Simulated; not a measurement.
# LiOs3: a trial structure relaxed, part 2 of 2

Where does LiOs3 go from the start given, A15 type (Pm-3n, No. 223)?

DFT r2SCAN, scalar-relativistic, plane waves, PAW. The steps go on from the part before.

### 3 Relaxing cell and atoms (candidate A)

input.yaml

```yaml
crystal:
  lattice:
    - [4.7607260371, 0.0, 0.0]
    - [0.0, 4.7607260371, 0.0]
    - [0.0, 0.0, 4.7607260371]
  atoms:
    - { symbol: Li, position: [0.0, 0.0, 0.0] }
    - { symbol: Li, position: [0.5, 0.5, 0.5] }
    - { symbol: Os, position: [0.0, 0.5, 0.25] }
    - { symbol: Os, position: [0.0, 0.5, 0.75] }
    - { symbol: Os, position: [0.25, 0.0, 0.5] }
    - { symbol: Os, position: [0.75, 0.0, 0.5] }
    - { symbol: Os, position: [0.5, 0.75, 0.0] }
    - { symbol: Os, position: [0.5, 0.25, 0.0] }
basis:
  ecutwfc: 500
kpoints:
  mp_grid: { grid: [8, 8, 8] }
hamiltonian:
  xc: r2scan
scf:
  occupations: { method: gaussian, width: 0.1 }
output:
  forces: true
  stress: true
  eigenvalues: true
relax:
  adjacent_minimum: "off"
  f_tol: 0.01
  max_steps: 80
  cell: { stress_tol: 0.05 }
```

Started as:

```bash
> dft run input.yaml --threads 1 --pin off --max-ram 2560MiB --backend cpu --events-out ev --progress --plain --runs-dir out
```

What it wrote:

```text
Warning: RAYON_NUM_THREADS=1 ignored (pool sized by the plan → 1); use --threads N
Engine: dft, aarch64-unknown-linux-gnu
Pseudopotentials: kind: paw
Pseudopotential: Li, paw, valence charge 3, recommended cutoff 500 eV (meta_gga), Li.paw
Pseudopotential: Os, paw, valence charge 16, recommended cutoff 500 eV (meta_gga), Os.paw
Functional definition: r2SCAN
  parameter k0 = 0.174
  parameter k1 = 0.065
  parameter a1 = 4.9479
  exchange = r2scan_x(k0 = k0, k1 = k1, a1 = a1)
  correlation = r2scan_c
Crystal: 8 atoms, lattice volume = 107.900 Å³
Basis set: ecut = 500 eV, 2777 PW (Γ), exchange–correlation on 144×144×144 points (64 copies of the dense FFT grid, shifted against one another)
Bands: 62, of which v1, the nominal top of the filled ones, is band 51 counted from 1 (50 counted from 0)
Symmetry: 48 space group operations
Space group: Pm-3n (ITA 223), of the structure as read, at distance tolerance 4.8e-5 Å
k-points: 35 of 512
Non-local potential: Li, projectors of the file, l = 0: 3, l = 1: 2, l = 2: 1
Non-local potential: Os, projectors of the file, l = 0: 3, l = 1: 2, l = 2: 2, l = 3: 1
PAW form: soft (Blöchl's): semilocal exchange-correlation on the pseudo side does not see the compensation charge
PAW frozen core: Os, regenerated for the run's functional (the file was generated under x = pbe(κ = 0.804, μ = 0.2195149727645171), c = pbe(β = 0.06672455060314922))
PAW one-centre angular grid: Li, 302 points (default); XC on 327 of its mesh's 2665 points in the sphere
PAW one-centre angular grid: Os, 590 points (default); XC on 160 Gauss nodes
Initial density: superposition of atomic densities (neutral atoms: chi_scale 0, normalization atom), corrected by the library's trained network
Initial wavefunctions: pseudopotential atomic-orbital guess
Functional: x = r2scan, c = r2scan; τ floored in thin density (d = 2e-4 eV/Å³)
SCF iter   1: F=—  HF=-68791.277856 eV  |F-HF|=—  |Δ(HF+E_count)|=         —  Δρ=1.38e-2  dr2=8.53e-2  dr2_τ=1.55e-1  ethr=1.77e-3  ⟨swp⟩=5.9  Hψ=7200  notcnv=0
preconditioner: auto → Kerker (q_TF=auto, 2.703 Å⁻¹)  [metal: Δε(μ)=0.024 eV  Ē_g=5.717 eV  σ=0.100 eV  W_gap=0.13  n_scr=32 (ndim 8)  ℏωp=25.3 eV  f_vac=0.000  D(μ)=6.67/eV (n_scr^D=80)]
SCF iter   2: F=—  HF=-68791.429771 eV  |F-HF|=—  |Δ(HF+E_count)|=   1.52e-1  Δρ=8.45e-3  dr2=3.25e-2  dr2_τ=2.33e-3  ethr=8.36e-5  ⟨swp⟩=2.0  Hψ=3392  notcnv=0  defer=33
SCF iter   3: F=—  HF=-68791.437229 eV  |F-HF|=—  |Δ(HF+E_count)|=   7.46e-3  Δρ=9.48e-4  dr2=6.93e-4  dr2_τ=1.46e-4  ethr=3.18e-5  ⟨swp⟩=2.0  Hψ=2972  notcnv=0  defer=34
SCF iter   4: F=—  HF=-68791.437404 eV  |F-HF|=—  |Δ(HF+E_count)|=   1.75e-4  Δρ=3.70e-4  dr2=1.98e-4  dr2_τ=1.04e-5  ethr=6.80e-7  ⟨swp⟩=2.4  Hψ=3384  notcnv=0  defer=34
SCF iter   5: F=—  HF=-68791.437418 eV  |F-HF|=—  |Δ(HF+E_count)|=   1.38e-5  Δρ=1.50e-4  dr2=4.49e-5  dr2_τ=1.24e-6  ethr=1.94e-7  ⟨swp⟩=2.5  Hψ=2910  notcnv=0  defer=34
SCF iter   6: F=—  HF=-68791.437420 eV  |F-HF|=—  |Δ(HF+E_count)|=   1.88e-6  Δρ=3.85e-5  dr2=2.22e-6  dr2_τ=5.40e-8  ethr=4.41e-8  ⟨swp⟩=2.0  Hψ=2988  notcnv=0  defer=34
SCF iter   7: F=-68791.437419 eV  HF=-68791.437419 eV  |F-HF|=8.89e-9  |Δ(HF+E_count)|=   1.84e-7  Δρ=6.41e-6  dr2=2.84e-8  dr2_τ=1.96e-9  ethr=9.80e-11  ⟨swp⟩=7.1  Hψ=8138  notcnv=0
SCF 1 converged in 7 iterations: F = -68791.437419 eV  dr2 = 2.84e-8
relax step   1: F+E_penalty+E_count = -68791.43741937 eV  Δ(F+E_penalty+E_count) = +0.000e0 eV  max|allowed force component| = 2.949e-17 eV/Å  Δτ_max = 0.0000 Å  P = +1.390 GPa  Ω = 107.900 Å³  (7 SCF iters, dr2 threshold 1.00e-7 eV, accepted)
Crystal: 8 atoms, lattice volume = 109.217 Å³
Initial density: handed on by an earlier stage of this run
Initial wavefunctions: those handed on with the density
iter 1 solved again at ethr=2.43e-7 eV; its pass at ethr=3.10e-3 eV (dr2=2.48e-4 eV) is discarded
SCF iter   1: F=—  HF=-68791.409353 eV  |F-HF|=—  |Δ(HF+E_count)|=         —  Δρ=5.56e-4  dr2=2.81e-4  dr2_τ=2.57e-2  ethr=2.43e-7  ⟨swp⟩=2.7  Hψ=10332  notcnv=0
preconditioner: auto → Kerker (q_TF=auto, 2.697 Å⁻¹)  [metal: Δε(μ)=0.016 eV  Ē_g=5.636 eV  σ=0.100 eV  W_gap=0.09  n_scr=32 (ndim 8)  ℏωp=25.1 eV  f_vac=0.000  D(μ)=6.83/eV (n_scr^D=80)]
SCF iter   2: F=—  HF=-68791.433731 eV  |F-HF|=—  |Δ(HF+E_count)|=   2.44e-2  Δρ=3.41e-4  dr2=5.42e-5  dr2_τ=3.18e-5  ethr=2.43e-7  ⟨swp⟩=2.0  Hψ=3998  notcnv=0
SCF iter   3: F=—  HF=-68791.433775 eV  |F-HF|=—  |Δ(HF+E_count)|=   4.38e-5  Δρ=1.88e-4  dr2=1.72e-5  dr2_τ=2.77e-6  ethr=5.31e-8  ⟨swp⟩=2.1  Hψ=3128  notcnv=0
SCF iter   4: F=—  HF=-68791.433789 eV  |F-HF|=—  |Δ(HF+E_count)|=   1.40e-5  Δρ=2.94e-5  dr2=1.29e-6  dr2_τ=1.04e-7  ethr=1.69e-8  ⟨swp⟩=2.6  Hψ=3738  notcnv=0
SCF iter   5: F=-68791.433789 eV  HF=-68791.433789 eV  |F-HF|=1.24e-7  |Δ(HF+E_count)|=   1.56e-7  Δρ=1.19e-5  dr2=2.13e-7  dr2_τ=2.19e-8  ethr=7.84e-10  ⟨swp⟩=4.4  Hψ=6392  notcnv=0
SCF 2 converged in 5 iterations: F = -68791.433789 eV  dr2 = 2.13e-7
relax step   2: F+E_penalty+E_count = -68791.43378901 eV  Δ(F+E_penalty+E_count) = +3.630e-3 eV  max|allowed force component| = 1.018e-16 eV/Å  Δτ_max = 0.0000 Å  P = -2.030 GPa  Ω = 109.217 Å³  energy of the carried Pulay correction = -8.357e-4 eV  (5 SCF iters, dr2 threshold 8.00e-7 eV, rejected (line search))
Crystal: 8 atoms, lattice volume = 108.431 Å³
iter 1 solved again at ethr=1.00e-7 eV; its pass at ethr=3.10e-3 eV (dr2=1.02e-4 eV) is discarded
SCF iter   1: F=—  HF=-68791.431058 eV  |F-HF|=—  |Δ(HF+E_count)|=         —  Δρ=3.11e-4  dr2=8.02e-5  dr2_τ=9.06e-3  ethr=1.00e-7  ⟨swp⟩=3.2  Hψ=10197  notcnv=0
preconditioner: auto → Kerker (q_TF=auto, 2.701 Å⁻¹)  [metal: Δε(μ)=0.020 eV  Ē_g=5.699 eV  σ=0.100 eV  W_gap=0.11  n_scr=32 (ndim 8)  ℏωp=25.2 eV  f_vac=0.000  D(μ)=6.71/eV (n_scr^D=80)]
SCF iter   2: F=—  HF=-68791.439338 eV  |F-HF|=—  |Δ(HF+E_count)|=   8.28e-3  Δρ=2.02e-4  dr2=1.82e-5  dr2_τ=8.30e-6  ethr=7.86e-8  ⟨swp⟩=2.0  Hψ=3998  notcnv=0
SCF iter   3: F=—  HF=-68791.439358 eV  |F-HF|=—  |Δ(HF+E_count)|=   2.01e-5  Δρ=1.02e-4  dr2=4.92e-6  dr2_τ=8.34e-7  ethr=1.78e-8  ⟨swp⟩=2.3  Hψ=3150  notcnv=0
SCF iter   4: F=—  HF=-68791.439344 eV  |F-HF|=—  |Δ(HF+E_count)|=   1.35e-5  Δρ=1.56e-5  dr2=3.42e-7  dr2_τ=2.61e-8  ethr=4.82e-9  ⟨swp⟩=2.1  Hψ=3223  notcnv=0
SCF iter   5: F=—  HF=-68791.439344 eV  |F-HF|=—  |Δ(HF+E_count)|=   3.28e-8  Δρ=6.31e-6  dr2=5.48e-8  dr2_τ=6.73e-9  ethr=3.36e-10  ⟨swp⟩=2.0  Hψ=2920  notcnv=0
SCF iter   6: F=—  HF=-68791.439344 eV  |F-HF|=—  |Δ(HF+E_count)|=   6.87e-9  Δρ=2.27e-6  dr2=6.11e-9  dr2_τ=5.15e-10  ethr=5.37e-11  ⟨swp⟩=2.0  Hψ=2982  notcnv=0
SCF iter   7: F=—  HF=-68791.439344 eV  |F-HF|=—  |Δ(HF+E_count)|=  8.88e-10  Δρ=4.06e-7  dr2=1.41e-10  dr2_τ=1.82e-11  ethr=5.99e-12  ⟨swp⟩=2.0  Hψ=3120  notcnv=0
SCF iter   8: F=-68791.439344 eV  HF=-68791.439344 eV  |F-HF|=4.37e-11  |Δ(HF+E_count)|=  8.73e-11  Δρ=1.81e-7  dr2=2.76e-11  dr2_τ=4.85e-12  ethr=1.00e-12  ⟨swp⟩=3.9  Hψ=6074  notcnv=0
SCF 3 converged in 8 iterations: F = -68791.439344 eV  dr2 = 2.76e-11
relax step   3: F+E_penalty+E_count = -68791.43934443 eV  Δ(F+E_penalty+E_count) = -1.925e-3 eV  max|allowed force component| = 8.153e-17 eV/Å  Δτ_max = 0.0000 Å  P = -0.018 GPa  Ω = 108.431 Å³  energy of the carried Pulay correction = -3.384e-4 eV  (8 SCF iters, accepted)
Initial wavefunctions: pseudopotential atomic-orbital guess (no wavefunctions were taken with the density)
iter 1 solved again at ethr=8.73e-8 eV; its pass at ethr=3.10e-3 eV (dr2=8.91e-5 eV) is discarded
SCF iter   1: F=—  HF=-68791.439408 eV  |F-HF|=—  |Δ(HF+E_count)|=         —  Δρ=2.06e-4  dr2=9.10e-7  dr2_τ=5.49e-7  ethr=8.73e-8  ⟨swp⟩=3.0  Hψ=12182  notcnv=0
preconditioner: auto → Kerker (q_TF=auto, 2.701 Å⁻¹)  [metal: Δε(μ)=0.019 eV  Ē_g=5.695 eV  σ=0.100 eV  W_gap=0.11  n_scr=32 (ndim 8)  ℏωp=25.2 eV  f_vac=0.000  D(μ)=6.72/eV (n_scr^D=80)]
SCF iter   2: F=—  HF=-68791.439622 eV  |F-HF|=—  |Δ(HF+E_count)|=   2.14e-4  Δρ=1.04e-4  dr2=2.16e-7  dr2_τ=3.65e-6  ethr=8.92e-10  ⟨swp⟩=2.0  Hψ=3127  notcnv=0
SCF iter   3: F=—  HF=-68791.439715 eV  |F-HF|=—  |Δ(HF+E_count)|=   9.27e-5  Δρ=6.92e-6  dr2=3.14e-9  dr2_τ=1.83e-8  ethr=2.12e-10  ⟨swp⟩=2.0  Hψ=3144  notcnv=0
SCF iter   4: F=—  HF=-68791.439715 eV  |F-HF|=—  |Δ(HF+E_count)|=   3.93e-7  Δρ=1.18e-6  dr2=9.15e-10  dr2_τ=1.16e-10  ethr=3.08e-12  ⟨swp⟩=2.0  Hψ=3214  notcnv=0
SCF iter   5: F=—  HF=-68791.439715 eV  |F-HF|=—  |Δ(HF+E_count)|=   3.54e-9  Δρ=2.50e-7  dr2=1.20e-10  dr2_τ=5.96e-12  ethr=1.00e-12  ⟨swp⟩=2.0  Hψ=3123  notcnv=0
SCF iter   6: F=-68791.439715 eV  HF=-68791.439715 eV  |F-HF|=2.91e-11  |Δ(HF+E_count)|=  2.91e-11  Δρ=9.45e-8  dr2=1.74e-11  dr2_τ=1.04e-12  ethr=1.00e-12  ⟨swp⟩=4.0  Hψ=6210  notcnv=0
SCF 4 converged in 6 iterations: F = -68791.439715 eV  dr2 = 1.74e-11
relax step   4: F+E_penalty+E_count = -68791.43971509 eV  Δ(F+E_penalty+E_count) = -3.707e-4 eV  max|allowed force component| = 9.078e-17 eV/Å  Δτ_max = 0.0000 Å  P = -0.016 GPa  Ω = 108.431 Å³  stress off target by 1.65e-2 GPa  SCF on the basis re-selected at this cell (its energy is not comparable with the rows above)  (6 SCF iters)
basis re-selected at this cell: Δ(F+E_penalty+E_count) = -3.707e-4 eV, ΔP = +0.002 GPa vs the last step (what re-selecting the basis moved, of the pressure what is left beyond the Pulay correction that the steps carried, after the strain that the cell walked since its last selection, with what the two solves' SCF thresholds leave and, on support functions, any second-order correction that the steps lacked; it is no measure of the basis error at this ecutwfc). This SCF's stress stands 1.65e-2 GPa from its target on what of the cell is left free (relax.cell.stress_tol is 5.00e-2 GPa) and its largest allowed force component is 9.08e-17 eV/Å (relax.f_tol is 1.00e-2 eV/Å): within both
SCF converged after 6 iterations
Free energy (F): -68791.439715 eV
Harris-Foulkes:  -68791.439715 eV  (|F-HF|=2.91e-11)
Internal energy: -68791.406099 eV  (E = F + TS)
E sigma→0 (E₀):  -68791.422907 eV
Entropy (-TS):   -0.033616 eV (-4.202 meV/atom)
Fermi energy:    20.599777 eV
--- Per-component energies (eV) ---
  E_band       = -1058.471302
  E_kinetic    = 3426.436749
  E_local      = -6496.587054  (includes V_loc(G=0)·N_el)
  E_nonlocal   = -72.378727
  E_hartree    = 2608.091473
  E_xc         = -1535.763905
  E_vxc        = -1911.138559  (∫ρ·V_xc dr)
  E_paw        = -54278.995689  (= ΣΔE_a)
  E_vpaw       = -1333.391944  (= ΣTr[D̂ρ^β])
  E_aug_tail   = -0.001183  (compensation charges beyond the density's cutoff)
  E_vtau       = 112.406703  (kinetic-family band-sum trace: ∫τ·v_τ [+ j·A + Jᵃ·Aᵃ] dr)
  E_ewald      = -12439.897686
  E_core_change = -2.310077  (= ΣΔE_core)
  E_smearing   = -0.033616  (= −TS)
  E_closure    = -0.000000  (closes the sum)
  Σ components = -68791.439715   (vs F -68791.439715, Δ=0.00e0)
--- Forces (eV/Å), atoms counted from 1 ---
  atom   1  Li     0.00000000    -0.00000000     0.00000000
  atom   2  Li     0.00000000     0.00000000     0.00000000
  atom   3  Os     0.00000000     0.00000000     0.00000000
  atom   4  Os     0.00000000     0.00000000    -0.00000000
  atom   5  Os    -0.00000000    -0.00000000    -0.00000000
  atom   6  Os     0.00000000     0.00000000     0.00000000
  atom   7  Os     0.00000000     0.00000000     0.00000000
  atom   8  Os    -0.00000000    -0.00000000     0.00000000
  max |Σ_I F_I| component: 8.79e-17 eV/Å
--- Stress (GPa, compression-positive) ---
       -0.016467      -0.000000       0.000000
       -0.000000      -0.016467       0.000000
        0.000000       0.000000      -0.016467
  P = ⅓ Tr σ = -0.0165 GPa (-0.165 kbar)
--- Band table (eV; the first three rows and the last of 35) ---
  k-point 0: bands = ["-68.1299", "-68.0899", "-68.0899", "-67.9213", "-67.9213", "-67.9213", "-28.0888", "-28.0888", "-27.9468", "-27.0084", "-27.0084", "-27.0084", "-26.6528", "-26.6528", "-26.6528", "-26.6520", "-26.6520", "-26.6520", "-26.5503", "-26.5503", "-26.5503", "-26.1183", "-26.1183", "-26.1183", "-25.8163", "-25.8094", "10.3990", "13.0554", "13.0554", "13.8704", "13.8704", "13.8704", "14.1949", "15.4581", "15.4581", "15.4581", "15.8004", "16.0785", "17.1468", "17.1468", "17.1468", "17.2456", "17.2456", "17.2456", "17.2664", "17.2664", "20.4057", "20.4057", "20.4057", "21.5540", "21.5540", "22.0421", "22.0421", "22.0421", "22.0533", "22.0533", "22.0533", "22.7685", "22.7685", "25.3583", "25.3583", "25.3583"]
  k-point 1: bands = ["-68.1268", "-68.0910", "-68.0851", "-67.9282", "-67.9213", "-67.9213", "-28.0862", "-28.0538", "-27.9194", "-27.0059", "-27.0059", "-26.9942", "-26.6831", "-26.6831", "-26.6663", "-26.6489", "-26.6190", "-26.6190", "-26.5553", "-26.5553", "-26.5542", "-26.1984", "-26.1185", "-26.1185", "-25.8141", "-25.8088", "10.5353", "12.9993", "13.2183", "13.8596", "13.9415", "13.9415", "14.2839", "15.3280", "15.5372", "15.5372", "15.9759", "16.1355", "16.6045", "16.6045", "16.6148", "17.1366", "17.4439", "17.6214", "17.7962", "17.7962", "20.3062", "20.3528", "20.3528", "21.2973", "21.3781", "21.9023", "21.9023", "22.0307", "22.0307", "22.1855", "22.2407", "22.6565", "22.6666", "25.1562", "25.1562", "25.1924"]
  k-point 2: bands = ["-68.1198", "-68.0942", "-68.0697", "-67.9478", "-67.9213", "-67.9213", "-28.0786", "-28.0285", "-27.7644", "-27.0002", "-27.0002", "-26.9546", "-26.7066", "-26.7051", "-26.7051", "-26.6378", "-26.5921", "-26.5921", "-26.5661", "-26.5661", "-26.5654", "-26.4220", "-26.1190", "-26.1190", "-25.8097", "-25.8071", "10.9115", "12.8249", "13.5265", "13.8573", "14.1322", "14.1322", "14.6787", "15.1247", "15.6811", "15.6811", "15.7516", "16.2116", "16.2116", "16.2958", "16.5245", "17.0902", "17.7601", "17.8002", "18.1512", "18.1512", "19.9698", "20.2672", "20.2672", "20.9318", "21.0721", "21.7132", "21.7132", "21.8491", "21.9897", "21.9897", "22.3811", "22.4715", "22.5493", "24.5550", "24.5550", "24.8969"]
  k-point 34: bands = ["-68.0127", "-68.0127", "-68.0127", "-68.0127", "-68.0127", "-68.0127", "-27.1478", "-27.1478", "-27.1478", "-27.1478", "-27.1478", "-27.1478", "-26.9434", "-26.9434", "-26.6914", "-26.6914", "-26.6914", "-26.6914", "-26.6914", "-26.6914", "-26.6132", "-26.6132", "-26.6132", "-26.6132", "-25.7921", "-25.7921", "14.7279", "14.7279", "14.7279", "14.7279", "14.7279", "14.7279", "16.1820", "16.1820", "16.1820", "16.1820", "16.1820", "16.1820", "16.3185", "16.3185", "17.6066", "17.6066", "17.6066", "17.6066", "17.6846", "17.6846", "17.6846", "17.6846", "17.6846", "17.6846", "20.5445", "20.5445", "20.5445", "20.5445", "20.5445", "20.5445", "22.3698", "22.3698", "22.3698", "22.3698", "22.3698", "22.3698"]
--- Relaxed structure (3 steps of the walk, 2 accepted, 1 SCFs on fresh bases) ---
  F+E_penalty+E_count = -68791.43971509 eV   max|allowed force component| = 9.078e-17 eV/Å   (the final SCF, on the basis selected at the relaxed cell)
  cell:  # Å, volume = 108.4311 Å³
    - [4.7685306447958835, 0.0, 9.62964972193618e-35]
    - [0.0, 4.7685306447958835, 0.0]
    - [9.62964972193618e-35, 0.0, 4.7685306447958835]
  atoms:
    - { symbol: Li, position: [1.8123556087448e-35, -4.0724502961259176e-36, -1.0535037144383932e-37] }
    - { symbol: Li, position: [0.5, 0.5, 0.5] }
    - { symbol: Os, position: [-2.3173789518537051e-35, 0.5, 0.25] }
    - { symbol: Os, position: [-3.3287425177145634e-35, 0.5, 0.75] }
    - { symbol: Os, position: [0.25, -2.5975450959121663e-36, 0.5] }
    - { symbol: Os, position: [0.75, -3.4403480674628815e-36, 0.5] }
    - { symbol: Os, position: [0.5, 0.75, 3.265861514759022e-36] }
    - { symbol: Os, position: [0.5, 0.25, -2.6337592860959863e-36] }
```

Run time: 2 min. Hardware: 1 thread of Arm Neoverse V1, shared host; peak memory 0.68 GiB.

The steps of the relaxation:

```
step  E - E(step 1) (eV/cell)  largest force component (eV/Å)  pressure (GPa)  volume (Å³)
   1                   0.0000                          0.0000            1.39       107.90
   2                   0.0036                          0.0000           -2.03       109.22
   3                  -0.0019                          0.0000           -0.02       108.43
   4                  -0.0023                          0.0000           -0.02       108.43
```

Step 1 is the start. Step 4 repeats the geometry before it on a plane-wave basis chosen anew for that cell, so its energy need not be comparable with the rows above. Step 2 was tried and not accepted.

|  | before | after | change |
| --- | --- | --- | --- |
| a (Å) | 4.761 | 4.769 | +0.2 % |
| b (Å) | 4.761 | 4.769 | +0.2 % |
| c (Å) | 4.761 | 4.769 | +0.2 % |
| volume (Å³/atom) | 13.49 | 13.55 | +0.5 % |
| shortest distance (Å) | 2.380 | 2.384 | +0.2 % |
| space group (0.01 Å) | Pm-3n | Pm-3n | same |

Forces and stress were held to the start's 48 operations: a distortion of lower symmetry was not tested.

### 4 What came out

This closing draws on all 2 parts.

Formation energies count from the elements, computed with the same settings in runs not shown here.

Rows marked E are candidates relaxed earlier by the same steps.

| candidate | start | space group at the end | atoms | volume (Å³/atom) | energy above the lowest (meV/atom) | gap on the mesh (eV) | formation energy (eV/atom) |
| --- | --- | --- | --- | --- | --- | --- | --- |
| E1 | Cu3Au (L1_2) type (Pm-3m, No. 221) | Pm-3m | 4 | 13.43 | 0.0 | 0.00 | +0.559 |
| A | A15 type (Pm-3n, No. 223) | Pm-3n | 8 | 13.55 | 21.2 | 0.00 | +0.580 |

The lowest is E1, in Pm-3m; A follows 21 meV/atom higher. The ranking holds among these candidates alone. The lowest formation energy here, +0.56 eV/atom, is positive, so the elements lie lower than the structures tried; another structure of the compound can lie lower. Spin-orbit coupling is left out for Os.
